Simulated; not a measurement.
# Si3Sb: a trial structure relaxed, part 2 of 3

Where does Si3Sb go from the start given, Cu3Au (L1_2) type (Pm-3m, No. 221)?

DFT r2SCAN, scalar-relativistic, plane waves, PAW. Earlier steps stand in the parts before.

## Step 4: Relaxing cell and atoms

The input, input.yaml:

```yaml
crystal:
  lattice:
    - [4.2126452856, 0.0, 0.0]
    - [0.0, 4.2126452856, 0.0]
    - [0.0, 0.0, 4.2126452856]
  atoms:
    - { symbol: Si, position: [0.0, 0.5, 0.5] }
    - { symbol: Si, position: [0.5, 0.0, 0.5] }
    - { symbol: Si, position: [0.5, 0.5, 0.0] }
    - { symbol: Sb, position: [0.0, 0.0, 0.0] }
basis:
  ecutwfc: 500
kpoints:
  mp_grid: { grid: [12, 12, 12] }
hamiltonian:
  xc: r2scan
scf:
  occupations: { method: gaussian, width: 0.1 }
output:
  forces: true
  stress: true
  eigenvalues: true
relax:
  adjacent_minimum: "off"
  f_tol: 0.01
  max_steps: 80
  cell: { stress_tol: 0.05 }
```

Command:

```bash
$ dft run input.yaml --threads 1 --pin off --max-ram 2560MiB --backend cpu --events-out ev --progress --plain --runs-dir out
```

What it wrote:

```text
Warning: RAYON_NUM_THREADS=1 ignored (pool sized by the plan → 1); use --threads N
Engine: dft, aarch64-unknown-linux-gnu
Pseudopotentials: kind: paw
Pseudopotential: Si, paw, valence charge 4, recommended cutoff 500 eV (meta_gga), Si.paw
Pseudopotential: Sb, paw, valence charge 15, recommended cutoff 500 eV (meta_gga), Sb.paw
Functional definition: r2SCAN
  parameter k0 = 0.174
  parameter k1 = 0.065
  parameter a1 = 4.9479
  exchange = r2scan_x(k0 = k0, k1 = k1, a1 = a1)
  correlation = r2scan_c
Crystal: 4 atoms, lattice volume = 74.759 Å³
Basis set: ecut = 500 eV, 1863 PW (Γ), exchange–correlation on 128×128×128 points (64 copies of the dense FFT grid, shifted against one another)
Bands: 18, of which v1, the nominal top of the filled ones, is band 14 counted from 1 (13 counted from 0)
Symmetry: 48 space group operations
Space group: Pm-3m (ITA 221), of the structure as read, at distance tolerance 4.2e-5 Å
k-points: 84 of 1728
Non-local potential: Si, projectors of the file, l = 0: 2, l = 1: 2, l = 2: 2
Non-local potential: Sb, projectors of the file, l = 0: 2, l = 1: 2, l = 2: 2, l = 3: 2
PAW form: soft (Blöchl's): semilocal exchange-correlation on the pseudo side does not see the compensation charge
PAW frozen core: Si, regenerated for the run's functional (the file was generated under x = pbe(κ = 0.804, μ = 0.2195149727645171), c = pbe(β = 0.06672455060314922))
PAW frozen core: Sb, regenerated for the run's functional (the file was generated under x = pbe(κ = 0.804, μ = 0.2195149727645171), c = pbe(β = 0.06672455060314922))
PAW one-centre angular grid: Si, 302 points (default); XC on 160 Gauss nodes
PAW one-centre angular grid: Sb, 590 points (default); XC on 160 Gauss nodes
Initial density: superposition of atomic densities (neutral atoms: chi_scale 0, normalization atom), corrected by the library's trained network
Initial wavefunctions: pseudopotential atomic-orbital guess
Functional: x = r2scan, c = r2scan; τ floored in thin density (d = 2e-4 eV/Å³)
SCF iter   1: F=—  HF=-8412.664519 eV  |F-HF|=—  |Δ(HF+E_count)|=         —  Δρ=4.68e-3  dr2=1.11e-2  dr2_τ=3.36e-3  ethr=1.77e-3  ⟨swp⟩=6.6  Hψ=8564  notcnv=0
preconditioner: auto → Kerker (q_TF=auto, 2.302 Å⁻¹)  [metal: Δε(μ)=0.033 eV  Ē_g=7.959 eV  σ=0.100 eV  W_gap=0.18  n_scr=18 (ndim 8)  ℏωp=17.7 eV  f_vac=0.000  D(μ)=2.53/eV (n_scr^D=18)]
SCF iter   2: F=—  HF=-8412.697859 eV  |F-HF|=—  |Δ(HF+E_count)|=   3.33e-2  Δρ=2.91e-3  dr2=4.99e-3  dr2_τ=2.44e-5  ethr=4.09e-5  ⟨swp⟩=2.0  Hψ=3189  notcnv=0  defer=30
SCF iter   3: F=—  HF=-8412.699305 eV  |F-HF|=—  |Δ(HF+E_count)|=   1.45e-3  Δρ=5.63e-4  dr2=2.44e-4  dr2_τ=2.26e-6  ethr=1.85e-5  ⟨swp⟩=2.0  Hψ=2157  notcnv=0  defer=30
SCF iter   4: F=—  HF=-8412.699406 eV  |F-HF|=—  |Δ(HF+E_count)|=   1.00e-4  Δρ=1.54e-4  dr2=1.38e-5  dr2_τ=1.40e-7  ethr=9.03e-7  ⟨swp⟩=2.0  Hψ=2219  notcnv=0  defer=30
SCF iter   5: F=—  HF=-8412.699420 eV  |F-HF|=—  |Δ(HF+E_count)|=   1.45e-5  Δρ=5.36e-5  dr2=2.46e-6  dr2_τ=1.24e-8  ethr=5.12e-8  ⟨swp⟩=2.0  Hψ=2185  notcnv=0  defer=30
SCF iter   6: F=—  HF=-8412.699423 eV  |F-HF|=—  |Δ(HF+E_count)|=   2.99e-6  Δρ=1.50e-5  dr2=1.99e-7  dr2_τ=8.39e-10  ethr=9.12e-9  ⟨swp⟩=2.0  Hψ=2191  notcnv=0  defer=30
SCF iter   7: F=-8412.699423 eV  HF=-8412.699423 eV  |F-HF|=1.32e-8  |Δ(HF+E_count)|=   3.63e-7  Δρ=3.69e-6  dr2=1.06e-8  dr2_τ=8.57e-11  ethr=3.70e-10  ⟨swp⟩=7.5  Hψ=7436  notcnv=0
SCF 1 converged in 7 iterations: F = -8412.699423 eV  dr2 = 1.06e-8
relax step   1: F+E_penalty+E_count = -8412.69942336 eV  Δ(F+E_penalty+E_count) = +0.000e0 eV  max|allowed force component| = 4.602e-31 eV/Å  Δτ_max = 0.0000 Å  P = -1.153 GPa  Ω = 74.759 Å³  (7 SCF iters, dr2 threshold 1.00e-7 eV, accepted)
Crystal: 4 atoms, lattice volume = 72.823 Å³
Basis set: ecut = 500 eV, 1839 PW (Γ), exchange–correlation on 128×128×128 points (64 copies of the dense FFT grid, shifted against one another)
Initial density: handed on by an earlier stage of this run
Initial wavefunctions: those handed on with the density
iter 1 solved again at ethr=1.62e-6 eV; its pass at ethr=3.10e-3 eV (dr2=4.38e-4 eV) is discarded
SCF iter   1: F=—  HF=-8412.696162 eV  |F-HF|=—  |Δ(HF+E_count)|=         —  Δρ=6.82e-4  dr2=5.06e-4  dr2_τ=2.36e-3  ethr=1.62e-6  ⟨swp⟩=2.5  Hψ=10669  notcnv=0
preconditioner: auto → Kerker (q_TF=auto, 2.312 Å⁻¹)  [metal: Δε(μ)=0.019 eV  Ē_g=8.084 eV  σ=0.100 eV  W_gap=0.11  n_scr=18 (ndim 8)  ℏωp=17.9 eV  f_vac=0.000  D(μ)=2.39/eV (n_scr^D=18)]
SCF iter   2: F=—  HF=-8412.703470 eV  |F-HF|=—  |Δ(HF+E_count)|=   7.31e-3  Δρ=6.15e-4  dr2=5.00e-4  dr2_τ=7.23e-7  ethr=1.62e-6  ⟨swp⟩=2.4  Hψ=2844  notcnv=0
SCF iter   3: F=—  HF=-8412.703408 eV  |F-HF|=—  |Δ(HF+E_count)|=   6.17e-5  Δρ=2.93e-4  dr2=9.71e-5  dr2_τ=3.12e-7  ethr=1.62e-6  ⟨swp⟩=2.2  Hψ=2089  notcnv=0
SCF iter   4: F=—  HF=-8412.703406 eV  |F-HF|=—  |Δ(HF+E_count)|=   1.89e-6  Δρ=4.62e-5  dr2=1.28e-6  dr2_τ=2.22e-8  ethr=3.59e-7  ⟨swp⟩=2.1  Hψ=2106  notcnv=0
SCF iter   5: F=-8412.703407 eV  HF=-8412.703407 eV  |F-HF|=7.86e-8  |Δ(HF+E_count)|=   6.77e-7  Δρ=1.46e-5  dr2=1.64e-7  dr2_τ=2.57e-9  ethr=1.48e-9  ⟨swp⟩=7.0  Hψ=8135  notcnv=0
SCF 2 converged in 5 iterations: F = -8412.703407 eV  dr2 = 1.64e-7
relax step   2: F+E_penalty+E_count = -8412.70340686 eV  Δ(F+E_penalty+E_count) = -3.983e-3 eV  max|allowed force component| = 4.561e-31 eV/Å  Δτ_max = 0.0000 Å  P = +0.552 GPa  Ω = 72.823 Å³  energy of the carried Pulay correction = +9.384e-5 eV  (5 SCF iters, dr2 threshold 4.00e-7 eV, accepted)
Crystal: 4 atoms, lattice volume = 73.438 Å³
iter 1 solved again at ethr=1.74e-7 eV; its pass at ethr=3.10e-3 eV (dr2=4.70e-5 eV) is discarded
SCF iter   1: F=—  HF=-8412.703519 eV  |F-HF|=—  |Δ(HF+E_count)|=         —  Δρ=2.18e-4  dr2=4.97e-5  dr2_τ=2.51e-4  ethr=1.74e-7  ⟨swp⟩=3.2  Hψ=10042  notcnv=0
preconditioner: auto → Kerker (q_TF=auto, 2.309 Å⁻¹)  [metal: Δε(μ)=0.010 eV  Ē_g=8.031 eV  σ=0.100 eV  W_gap=0.06  n_scr=18 (ndim 8)  ℏωp=17.9 eV  f_vac=0.000  D(μ)=2.39/eV (n_scr^D=18)]
SCF iter   2: F=—  HF=-8412.704402 eV  |F-HF|=—  |Δ(HF+E_count)|=   8.83e-4  Δρ=1.97e-4  dr2=5.43e-5  dr2_τ=8.10e-8  ethr=1.74e-7  ⟨swp⟩=2.0  Hψ=2667  notcnv=0
SCF iter   3: F=—  HF=-8412.704395 eV  |F-HF|=—  |Δ(HF+E_count)|=   7.48e-6  Δρ=1.13e-4  dr2=1.70e-5  dr2_τ=2.46e-8  ethr=1.74e-7  ⟨swp⟩=1.1  Hψ=1528  notcnv=0
SCF iter   4: F=-8412.704393 eV  HF=-8412.704393 eV  |F-HF|=5.11e-8  |Δ(HF+E_count)|=   2.07e-6  Δρ=1.61e-5  dr2=1.87e-7  dr2_τ=3.77e-9  ethr=1.48e-9  ⟨swp⟩=5.2  Hψ=8364  notcnv=0
SCF 3 converged in 4 iterations: F = -8412.704393 eV  dr2 = 1.87e-7
relax step   3: F+E_penalty+E_count = -8412.70439270 eV  Δ(F+E_penalty+E_count) = -9.858e-4 eV  max|allowed force component| = 2.424e-31 eV/Å  Δτ_max = 0.0000 Å  P = -0.019 GPa  Ω = 73.438 Å³  energy of the carried Pulay correction = +6.374e-5 eV  (4 SCF iters, dr2 threshold 4.00e-7 eV, accepted)
Initial wavefunctions: pseudopotential atomic-orbital guess (no wavefunctions were taken with the density)
iter 1 solved again at ethr=9.11e-8 eV; its pass at ethr=3.10e-3 eV (dr2=2.46e-5 eV) is discarded
SCF iter   1: F=—  HF=-8412.704329 eV  |F-HF|=—  |Δ(HF+E_count)|=         —  Δρ=1.70e-5  dr2=1.87e-7  dr2_τ=1.60e-8  ethr=9.11e-8  ⟨swp⟩=3.3  Hψ=13001  notcnv=0
preconditioner: auto → Kerker (q_TF=auto, 2.309 Å⁻¹)  [metal: Δε(μ)=0.011 eV  Ē_g=8.034 eV  σ=0.100 eV  W_gap=0.06  n_scr=18 (ndim 8)  ℏωp=17.9 eV  f_vac=0.000  D(μ)=2.40/eV (n_scr^D=18)]
SCF iter   2: F=—  HF=-8412.704332 eV  |F-HF|=—  |Δ(HF+E_count)|=   2.53e-6  Δρ=1.11e-5  dr2=8.14e-8  dr2_τ=5.61e-10  ethr=6.93e-10  ⟨swp⟩=2.3  Hψ=2459  notcnv=0
SCF iter   3: F=—  HF=-8412.704332 eV  |F-HF|=—  |Δ(HF+E_count)|=   7.61e-8  Δρ=2.28e-6  dr2=3.48e-9  dr2_τ=2.55e-11  ethr=3.02e-10  ⟨swp⟩=2.4  Hψ=2439  notcnv=0
SCF iter   4: F=—  HF=-8412.704332 eV  |F-HF|=—  |Δ(HF+E_count)|=   4.44e-9  Δρ=4.76e-7  dr2=1.92e-10  dr2_τ=5.02e-12  ethr=1.29e-11  ⟨swp⟩=2.0  Hψ=2234  notcnv=0
SCF iter   5: F=-8412.704332 eV  HF=-8412.704332 eV  |F-HF|=2.91e-11  |Δ(HF+E_count)|=  3.38e-10  Δρ=1.87e-7  dr2=3.32e-11  dr2_τ=3.62e-13  ethr=1.00e-12  ⟨swp⟩=5.1  Hψ=5706  notcnv=0
SCF 4 converged in 5 iterations: F = -8412.704332 eV  dr2 = 3.32e-11
relax step   4: F+E_penalty+E_count = -8412.70433196 eV  Δ(F+E_penalty+E_count) = +6.074e-5 eV  max|allowed force component| = 3.205e-31 eV/Å  Δτ_max = 0.0000 Å  P = -0.018 GPa  Ω = 73.438 Å³  stress off target by 1.84e-2 GPa  SCF on the basis re-selected at this cell (its energy is not comparable with the rows above)  (5 SCF iters)
basis re-selected at this cell: Δ(F+E_penalty+E_count) = +6.074e-5 eV, ΔP = +0.000 GPa vs the last step (what re-selecting the basis moved, of the pressure what is left beyond the Pulay correction that the steps carried, after the strain that the cell walked since its last selection, with what the two solves' SCF thresholds leave and, on support functions, any second-order correction that the steps lacked; it is no measure of the basis error at this ecutwfc). This SCF's stress stands 1.84e-2 GPa from its target on what of the cell is left free (relax.cell.stress_tol is 5.00e-2 GPa) and its largest allowed force component is 3.20e-31 eV/Å (relax.f_tol is 1.00e-2 eV/Å): within both
SCF converged after 5 iterations
Free energy (F): -8412.704332 eV
Harris-Foulkes:  -8412.704332 eV  (|F-HF|=2.91e-11)
Internal energy: -8412.692333 eV  (E = F + TS)
E sigma→0 (E₀):  -8412.698333 eV
Entropy (-TS):   -0.011998 eV (-3.000 meV/atom)
Fermi energy:    10.628392 eV
--- Per-component energies (eV) ---
  E_band       = -114.201872
  E_kinetic    = 323.089089
  E_local      = -1768.203665  (includes V_loc(G=0)·N_el)
  E_nonlocal   = 437.778330
  E_hartree    = 822.092291
  E_xc         = -281.288002
  E_vxc        = -253.107904  (∫ρ·V_xc dr)
  E_paw        = -6158.017819  (= ΣΔE_a)
  E_vpaw       = -511.744539  (= ΣTr[D̂ρ^β])
  E_aug_tail   = 0.000016  (compensation charges beyond the density's cutoff)
  E_vtau       = 13.802072  (kinetic-family band-sum trace: ∫τ·v_τ [+ j·A + Jᵃ·Aᵃ] dr)
  E_ewald      = -1788.419311
  E_core_change = 0.276738  (= ΣΔE_core)
  E_smearing   = -0.011998  (= −TS)
  E_closure    = -0.000000  (closes the sum)
  Σ components = -8412.704332   (vs F -8412.704332, Δ=0.00e0)
--- Forces (eV/Å), atoms counted from 1 ---
  atom   1  Si     0.00000000    -0.00000000    -0.00000000
  atom   2  Si    -0.00000000     0.00000000    -0.00000000
  atom   3  Si    -0.00000000    -0.00000000    -0.00000000
  atom   4  Sb    -0.00000000    -0.00000000     0.00000000
  max |Σ_I F_I| component: 5.42e-31 eV/Å
--- Stress (GPa, compression-positive) ---
       -0.018352      -0.000000      -0.000000
       -0.000000      -0.018352      -0.000000
       -0.000000      -0.000000      -0.018352
  P = ⅓ Tr σ = -0.0184 GPa (-0.184 kbar)
--- Band table (eV; the first three rows and the last of 84) ---
  k-point 0: bands = ["-19.7229", "-19.7229", "-19.7170", "-19.7170", "-19.7170", "-3.8385", "4.5453", "5.1343", "5.1343", "5.1343", "5.5454", "5.5454", "12.6300", "12.6300", "12.6300", "12.9382", "12.9382", "12.9382"]
  k-point 1: bands = ["-19.7229", "-19.7224", "-19.7172", "-19.7172", "-19.7170", "-3.7774", "3.6842", "4.9749", "5.1966", "5.1966", "5.5895", "6.7127", "12.1938", "12.1938", "12.3000", "12.5205", "12.8590", "12.8590"]
  k-point 2: bands = ["-19.7228", "-19.7209", "-19.7177", "-19.7177", "-19.7169", "-3.5947", "2.4590", "5.0916", "5.3827", "5.3827", "5.7179", "8.2544", "11.1744", "11.1744", "11.5798", "11.6617", "13.0145", "13.0145"]
  k-point 83: bands = ["-19.7230", "-19.7230", "-19.7230", "-19.7099", "-19.7099", "0.7256", "2.8774", "2.8774", "2.8774", "3.6361", "3.6361", "3.6361", "4.4933", "17.0068", "17.0068", "17.0068", "17.5414", "17.5414"]
--- Relaxed structure (3 steps of the walk, 3 accepted, 1 SCFs on fresh bases) ---
  F+E_penalty+E_count = -8412.70433196 eV   max|allowed force component| = 3.205e-31 eV/Å   (the final SCF, on the basis selected at the relaxed cell)
  cell:  # Å, volume = 73.4384 Å³
    - [4.1876880787689075, -5.135813185032629e-34, -1.2839532962581572e-34]
    - [-5.135813185032629e-34, 4.1876880787689075, 0.0]
    - [0.0, 0.0, 4.1876880787689075]
  atoms:
    - { symbol: Si, position: [-1.19056844891582e-36, 0.5, 0.5] }
    - { symbol: Si, position: [0.5, 2.2025516304943402e-36, 0.5] }
    - { symbol: Si, position: [0.5, 0.5, 2.678779010060301e-36] }
    - { symbol: Sb, position: [1.7858526733731364e-35, -4.166989571205835e-37, -1.6072674060363103e-36] }
```

Wall time 48 s (1 thread of Arm Neoverse V2, shared host); peak memory 0.56 GiB.

Relaxation path:

```csv
step,energy from step 1 (eV/cell),largest force component (eV/Å),pressure (GPa),volume (Å³)
1,0.0000,0.0000,-1.15,74.76
2,-0.0040,0.0000,0.55,72.82
3,-0.0050,0.0000,-0.02,73.44
4,-0.0049,0.0000,-0.02,73.44
```

Step 1 is the start. Step 4 repeats the geometry before it on a plane-wave basis chosen anew for that cell, so its energy need not be comparable with the rows above.

|  | before | after | change |
| --- | --- | --- | --- |
| a (Å) | 4.213 | 4.188 | -0.6 % |
| b (Å) | 4.213 | 4.188 | -0.6 % |
| c (Å) | 4.213 | 4.188 | -0.6 % |
| volume (Å³/atom) | 18.69 | 18.36 | -1.8 % |
| shortest distance (Å) | 2.979 | 2.961 | -0.6 % |
| space group (0.01 Å) | Pm-3m | Pm-3m | same |

The run keeps the 48 symmetry operations of the start, so it could not have lowered the symmetry.

## Step 5: Variant: xc_grid 4, ecutrho_ratio 6, mp_grid.grid [10, 10, 10]

The input, input.yaml:

```yaml
crystal:
  lattice:
    - [4.1876880788, 0.0, 0.0]
    - [0.0, 4.1876880788, 0.0]
    - [0.0, 0.0, 4.1876880788]
  atoms:
    - { symbol: Si, position: [0.0, 0.5, 0.5] }
    - { symbol: Si, position: [0.5, 0.0, 0.5] }
    - { symbol: Si, position: [0.5, 0.5, 0.0] }
    - { symbol: Sb, position: [0.0, 0.0, 0.0] }
basis:
  ecutwfc: 500
  xc_grid: 4
  ecutrho_ratio: 6
kpoints:
  mp_grid: { grid: [10, 10, 10] }
hamiltonian:
  xc: r2scan
scf:
  occupations: { method: gaussian, width: 0.1 }
output:
  forces: true
  eigenvalues: true
  stress: true
```

Command:

```bash
$ dft run input.yaml --threads 1 --pin off --max-ram 2560MiB --backend cpu --events-out ev --progress --plain --runs-dir out
```

What it wrote, shortened:

```text
Warning: RAYON_NUM_THREADS=1 ignored (pool sized by the plan → 1); use --threads N
[...]
[... 4 set-up lines as earlier in the session ...]
[...]
Crystal: 4 atoms, lattice volume = 73.438 Å³
[...]
  atom   4  Sb    -0.00000000     0.00000000     0.00000000
[...]
--- Stress (GPa, compression-positive) ---
       -0.065084       0.000000       0.000000
        0.000000      -0.065084       0.000000
        0.000000       0.000000      -0.065084
  P = ⅓ Tr σ = -0.0651 GPa (-0.651 kbar)
--- Band table (eV; the first three rows and the last of 56) ---
  k-point 0: bands = ["-19.6980", "-19.6980", "-19.6927", "-19.6927", "-19.6927", "-3.8375", "4.5471", "5.1355", "5.1355", "5.1355", "5.5395", "5.5395", "12.6279", "12.6279", "12.6279", "12.9378", "12.9378", "12.9378"]
[...]
```

It took 9.7 s on 1 thread of Arm Neoverse V2, shared host; peak memory 0.66 GiB.

| run | ending | energy change | pressure (GPa) | gap (eV) | force (eV/Å) | cycles | time |
| --- | --- | --- | --- | --- | --- | --- | --- |
| step 4 | converged | 0 | 0.0 | 0.00 | 0.00 | - | 48 s |
| variant | converged | +2.7 meV/atom | -0.1 | 0.00 | 0.00 | 7 | 9.7 s |

Changing the numerical grids and k-point mesh moves the energy by +2.7 meV/atom. Of the settings changed, the mesh is the one that moves energies this far.

## Step 6: Reference for the rattle test

The input, input.yaml:

```yaml
crystal:
  lattice:
    - [0.0, 4.1876880788, 0.0]
    - [0.0, 0.0, 4.1876880788]
    - [8.3753761575, 0.0, 0.0]
  atoms:
    - { symbol: Si, position: [0.5, 0.5, 0.5] }
    - { symbol: Si, position: [0.5, 0.5, 1.0] }
    - { symbol: Si, position: [0.0, 0.5, 0.25] }
    - { symbol: Si, position: [0.0, 0.5, 0.75] }
    - { symbol: Si, position: [0.5, 0.0, 0.25] }
    - { symbol: Si, position: [0.5, 0.0, 0.75] }
    - { symbol: Sb, position: [1.0, 1.0, 0.0] }
    - { symbol: Sb, position: [1.0, 1.0, 0.5] }
basis:
  ecutwfc: 500
kpoints:
  mp_grid: { grid: [6, 6, 4] }
hamiltonian:
  xc: r2scan
scf:
  occupations: { method: gaussian, width: 0.1 }
output:
  forces: true
  stress: true
  eigenvalues: true
```

Command:

```bash
$ dft run input.yaml --threads 1 --pin off --max-ram 2560MiB --backend cpu --events-out ev --progress --plain --runs-dir out
```

What it wrote, shortened:

```text
Warning: RAYON_NUM_THREADS=1 ignored (pool sized by the plan → 1); use --threads N
[...]
[... 4 set-up lines as earlier in the session ...]
[...]
Crystal: 8 atoms, lattice volume = 146.877 Å³
[...]
  atom   5  Si     0.00000000     0.00000000     0.00000000
  atom   6  Si     0.00000000     0.00000000     0.00000000
  atom   7  Sb     0.00000000     0.00000000    -0.00000000
  atom   8  Sb    -0.00000000     0.00000000    -0.00000000
[...]
--- Stress (GPa, compression-positive) ---
       -0.143596      -0.000000       0.000000
       -0.000000      -0.407624       0.000000
        0.000000       0.000000      -0.407624
  P = ⅓ Tr σ = -0.3196 GPa (-3.196 kbar)
--- Band table (eV; the first three rows and the last of 30) ---
[...]
```

Run time: 15 s. Hardware: 1 thread of Arm Neoverse V2, shared host; peak memory 0.71 GiB.

The cell is 2 times the relaxed one, so that distortions of longer period can show.

[end of part 2 of 3]
